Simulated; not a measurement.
Run this with the program through its Python package and show what comes out.

`ch5nossi2.xyz`
```text
11

N    -2.20210    0.42040    1.56480
C    -1.21380    0.25100    0.82900
O    -0.78840   -1.01520    0.68370
Si    0.65510   -1.37660   -0.21970
Si    1.15660    0.68760   -0.97490
S    -0.47030    1.66630    0.07320
H    -2.40190    1.47740    1.52910
H     1.67070   -1.98500    0.63090
H     0.21140   -2.29060   -1.28070
H     1.00810    0.89940   -2.39990
H     2.44000    1.20810   -0.41500
```

`disp_ch5nossi2.py`
```python
# -*- coding: utf-8 -*-
"""Size of D3 and D4 in CH5NOSSi2."""

import logging
import sys

import dft as az

logging.basicConfig(stream=sys.stdout, format="%(levelname)s %(message)s")
logger = logging.getLogger("ch5nossi2")
logger.setLevel(logging.INFO)


def main():
    mol = az.Crystal.molecule_from_extxyz("ch5nossi2.xyz")

    setup = mol.calculation().basis(gaussian="def2-SVP").accuracy("medium")
    for name in ["revpbe", "pbe0"]:
        for correction in ("d3bj", "d4"):
            r = setup.functional(name, dispersion=correction).run(threads=1, backend="cpu").report
            logger.info(f"{name:8s} {correction:5s} total {r['free_energy_ev']:.5f} eV, of which dispersion {1000 * r['dispersion']['energy']['ev']:.2f} meV")


if __name__ == "__main__":
    main()
```

Running `python disp_ch5nossi2.py` prints:
```text
INFO revpbe   d3bj  total -31229.03630 eV, of which dispersion -840.84 meV
INFO revpbe   d4    total -31229.22111 eV, of which dispersion -1025.64 meV
INFO pbe0     d3bj  total -31219.68478 eV, of which dispersion -319.82 meV
INFO pbe0     d4    total -31219.67770 eV, of which dispersion -312.74 meV
```

Caveats:
- These settings explore the input space; basis and method may be short of convergence.
- The geometry is a force-field or estimated start, not a minimum of this method, and the basis set is short of its limit. D4 holds the three-body term, and d3bj doesn't.
- Finished in 26 s on 1 thread of Arm Neoverse V1, with other jobs on the host, peak memory 0.34 GiB.
